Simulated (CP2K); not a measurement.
# BGeH5 (SMILES [BH2][GeH3]): AM1

What is the vertical electron affinity of BGeH5 at AM1? 

Program for the calculation: CP2K 2026.2.

3 further runs of the same task are left out: 1 that didn't finish, 2 set aside as unsound or not needed.

## (1) The system as given

BGeH5: 7 atoms, total charge 0, spin state singlet. As SMILES, `[BH2][GeH3]`. Geometry: relaxed at PBE0-D4/def2-TZVP.

Bond lengths: B1–Ge2 2.057 Å, B1–H3 1.195 Å, B1–H4 1.194 Å, Ge2–H5 1.542 Å, Ge2–H6 1.542 Å, Ge2–H7 1.538 Å. Angles: B1–Ge2–H5 109.6°, B1–Ge2–H6 109.7°, B1–Ge2–H7 114.9°, Ge2–B1–H3 119.1°, Ge2–B1–H4 122.6°, H5–Ge2–H6 106.6°, H5–Ge2–H7 107.9°, H6–Ge2–H7 107.9°, H3–B1–H4 118.3°.

## (2) Energy and gradient at AM1

run.inp reads:

```
&GLOBAL
    PROJECT run
    RUN_TYPE ENERGY_FORCE
    PRINT_LEVEL MEDIUM
&END

&FORCE_EVAL
    METHOD QUICKSTEP
    &DFT
        &QS
            METHOD AM1
            EPS_DEFAULT 1.0E-10
            &SE
                &COULOMB
                    CUTOFF [angstrom] 50
                    RC_RANGE [angstrom] 0
                &END
                &EXCHANGE
                    CUTOFF [angstrom] 50
                    RC_RANGE [angstrom] 0
                &END
            &END
        &END
        # isolated system
        &POISSON
            PERIODIC NONE
            POISSON_SOLVER ANALYTIC
        &END
        # self-consistent field
        &SCF
            SCF_GUESS ATOMIC
            EPS_SCF 1.0E-07
            MAX_SCF 30
            &OT
                MINIMIZER DIIS
                PRECONDITIONER FULL_SINGLE_INVERSE
            &END
            &OUTER_SCF
                EPS_SCF 1.0E-07
                MAX_SCF 8
            &END
        &END
        &PRINT
            &MOMENTS
                PERIODIC F
                REFERENCE COM
                MAX_MOMENT 1
            &END
            &MO_CUBES
                NLUMO 3
                NHOMO -1
                WRITE_CUBE F
            &END
            &HIRSHFELD OFF
            &END
        &END
    &END
    &SUBSYS
        &CELL
            ABC 18.5 19.4 18.4
            PERIODIC NONE
        &END
        &COORD
            SCALED T
            B    0.48937568   0.44442010   0.53417663
            Ge   0.49161351   0.54781701   0.50963859
            H    0.43251622   0.41530670   0.53660598
            H    0.54290000   0.41197165   0.54616033
            H    0.45647838   0.55985825   0.43470380
            H    0.44573784   0.58802835   0.56529620
            H    0.56748378   0.58016753   0.50817663
        &END
    &END
    # extra output
    &PRINT
        &FORCES ON
        &END
    &END
&END
```

On the command line:

```
$ OMP_NUM_THREADS=1 cp2k.psmp -i run.inp -o run.out
```

The log of the run:

```text
CP2K| version string:                                       CP2K version 2026.2
[...]
 GLOBAL| Method name                                                        CP2K
[...]
 GLOBAL| Run type                                                   ENERGY_FORCE
[...]
                             - Atoms:                                          7
[...]
                             - Spherical basis functions:                     13
[...]
 Number of electrons:                                                         12
[...]
     1 OT DIIS     0.80E-01    0.0     0.34116248        -5.7890400910 -5.79E+00
[...]
    20 OT DIIS     0.80E-01    0.0     0.00000008        -8.0220365974 -1.07E-13
  *** SCF run converged in    20 steps ***
  Core-core repulsion energy [eV]:                            338.82371956254497
  Core Hamiltonian energy [eV]:                              -301.32306126870679
  Two-electron integral energy [eV]:                         -511.58275091580538
  Electronic energy [eV]:                                    -557.11443672660937
  Total energy [eV]:                                         -218.29071716406452
  Atomic reference energy [eV]:                               220.47025840134762
  Heat of formation [kcal/mol]:                                50.26141893616673
[...]
 SE_DIPOLE| Moment [Debye]          0.09208178       0.59685532      -0.12683429
 SE_DIPOLE| Derivative [a.u.]       0.00000000       0.00000000       0.00000000
 *** WARNING in qs_scf_post_se.F:140 :: Printing of MO cube files not ***
 *** implemented for Semi-Empirical method.                           ***
 ENERGY| Total FORCE_EVAL ( QS ) energy [hartree]             -8.022036597432102
 FORCES| Atomic forces [hartree/bohr]
 FORCES|   Atom     x               y               z               |f|
 FORCES|      1 -6.90664780E-04  6.09058003E-03 -1.45879858E-03   6.30081552E-03
 FORCES|      2 -3.24835006E-03 -1.49744593E-02  3.06608405E-03   1.56264865E-02
 FORCES|      3  8.22564738E-04  7.11932622E-03 -1.53466232E-03   7.32916141E-03
 FORCES|      4  5.55383969E-04  7.83072297E-03 -1.71715172E-03   8.03599923E-03
 FORCES|      5 -5.75728837E-04 -2.52326884E-03 -1.75583744E-03   3.12750930E-03
 FORCES|      6 -9.57718770E-04 -1.52463820E-03  2.59763051E-03   3.16060614E-03
 FORCES|      7  4.09451374E-03 -2.01826286E-03  8.02735493E-04   4.63495545E-03
 FORCES| Sum    -6.93889390E-18  8.32667268E-17 -1.38777878E-17
 FORCES| Total atomic force                                       8.46999943E-17
[...]
```

Run time: 1.6 s. Hardware: 1 thread of Intel Xeon Platinum 8488C (Sapphire Rapids), shared host; peak memory 0.19 GiB.

## (3) The doublet anion

qs.inp reads:

```
&FORCE_EVAL
  METHOD QUICKSTEP
  &DFT
    CHARGE -1
    MULTIPLICITY 2
    UKS T
    &QS
      METHOD AM1
      EPS_DEFAULT 1.0E-10
      &SE
        &COULOMB
          CUTOFF [angstrom] 50
          RC_RANGE [angstrom] 0
        &END COULOMB
        &EXCHANGE
          CUTOFF [angstrom] 50
          RC_RANGE [angstrom] 0
        &END EXCHANGE
      &END SE
    &END QS
    # no periodic images
    &POISSON
      PERIODIC NONE
      POISSON_SOLVER ANALYTIC
    &END POISSON
    &SCF
      SCF_GUESS ATOMIC
      EPS_SCF 1.0E-07
      MAX_SCF 40
      &OT
        MINIMIZER CG
        PRECONDITIONER FULL_SINGLE_INVERSE
      &END OT
      &OUTER_SCF
        EPS_SCF 1.0E-07
        MAX_SCF 10
      &END OUTER_SCF
    &END SCF
    &PRINT
      &MOMENTS
        PERIODIC F
        REFERENCE COM
        MAX_MOMENT 1
      &END MOMENTS
      &MO_CUBES
        NLUMO 3
        NHOMO -1
        WRITE_CUBE F
      &END MO_CUBES
      &HIRSHFELD OFF
      &END HIRSHFELD
    &END PRINT
  &END DFT
  # atoms, cell and kinds
  &SUBSYS
    # vacuum box
    &CELL
      ABC 18.5 19.4 18.4
      PERIODIC NONE
    &END CELL
    &COORD
      SCALED T
      B    0.48937568   0.44442010   0.53417663
      Ge   0.49161351   0.54781701   0.50963859
      H    0.43251622   0.41530670   0.53660598
      H    0.54290000   0.41197165   0.54616033
      H    0.45647838   0.55985825   0.43470380
      H    0.44573784   0.58802835   0.56529620
      H    0.56748378   0.58016753   0.50817663
    &END COORD
  &END SUBSYS
  &PRINT
    &FORCES ON
    &END FORCES
  &END PRINT
&END FORCE_EVAL
&GLOBAL
  PROJECT_NAME qs
  RUN_TYPE ENERGY_FORCE
  PRINT_LEVEL MEDIUM
&END GLOBAL
```

On the command line:

```
$ OMP_NUM_THREADS=1 cp2k.psmp -i qs.inp -o qs.out
```

The log of the run:

```text
CP2K| version string:                                       CP2K version 2026.2
[...]
 GLOBAL| Method name                                                        CP2K
[...]
 GLOBAL| Run type                                                   ENERGY_FORCE
[...]
                             - Atoms:                                          7
[...]
                             - Spherical basis functions:                     13
[...]
 Number of electrons:                                                          7
[...]
     1 OT CG       0.80E-01    0.0     0.17030118        -5.9405927864 -5.94E+00
[...]
    22 OT CG       0.11E+01    0.0     0.00000008        -8.0175457953 -9.98E-13
  *** SCF run converged in    22 steps ***
  Core-core repulsion energy [eV]:                            338.82371956254497
  Core Hamiltonian energy [eV]:                              -316.64744197788383
  Two-electron integral energy [eV]:                         -480.68958761408999
  Electronic energy [eV]:                                    -556.99223578492888
  Total energy [eV]:                                         -218.16851622238389
  Atomic reference energy [eV]:                               220.47025840134762
  Heat of formation [kcal/mol]:                                53.07943982016723
[...]
 SE_DIPOLE| Moment [Debye]         -0.00204923      -3.03912301       0.69012874
 SE_DIPOLE| Derivative [a.u.]       0.00000000       0.00000000       0.00000000
 *** WARNING in qs_scf_post_se.F:140 :: Printing of MO cube files not ***
 *** implemented for Semi-Empirical method.                           ***
 ENERGY| Total FORCE_EVAL ( QS ) energy [hartree]             -8.017545795261990
 FORCES| Atomic forces [hartree/bohr]
 FORCES|   Atom     x               y               z               |f|
 FORCES|      1  2.05041988E-04  1.47817956E-02 -3.29921348E-03   1.51468918E-02
 FORCES|      2 -1.21448949E-03  3.62043678E-02 -8.37264151E-03   3.71797304E-02
 FORCES|      3 -1.26810039E-02 -1.53480522E-02  2.46277984E-03   2.00608038E-02
 FORCES|      4  1.15408250E-02 -1.56926801E-02  4.45189846E-03   1.99817479E-02
 FORCES|      5 -1.27500632E-03 -7.92075846E-03 -2.44393513E-03   8.38670821E-03
 FORCES|      6 -1.94122959E-03 -6.11775591E-03  5.40900867E-03   8.39360974E-03
 FORCES|      7  5.36586227E-03 -5.90691669E-03  1.79210314E-03   8.17898382E-03
 FORCES| Sum     3.46944695E-17  1.52655666E-16  1.04083409E-16
 FORCES| Total atomic force                                       1.87991528E-16
[...]
```

It took 2.5 s on 1 thread of Intel Xeon Platinum 8488C (Sapphire Rapids), shared host; peak memory 0.19 GiB.

## (4) Summary of results

Level: AM1.

| quantity | value |
| --- | --- |
| singlet BGeH5: total energy | -8.02204 Eh |
| singlet BGeH5: dipole moment | 0.62 D |
| singlet BGeH5: heat of formation at this unrelaxed shape | 50.3 kcal/mol |
| singlet BGeH5: largest force on an atom | 0.804 eV/Å |
| doublet anion: total energy | -8.01755 Eh |
| doublet anion: heat of formation at this unrelaxed shape | 53.1 kcal/mol |
| doublet anion: largest force on an atom | 1.912 eV/Å |
| vertical electron affinity (to the doublet anion) | -0.122 eV |

**Reading.** The anion lies 0.12 eV (2.8 kcal/mol) above the neutral: the electron isn't bound at this level. The largest force (singlet BGeH5) is 0.80 eV/Å: the shape isn't a stationary point for this species at this level.
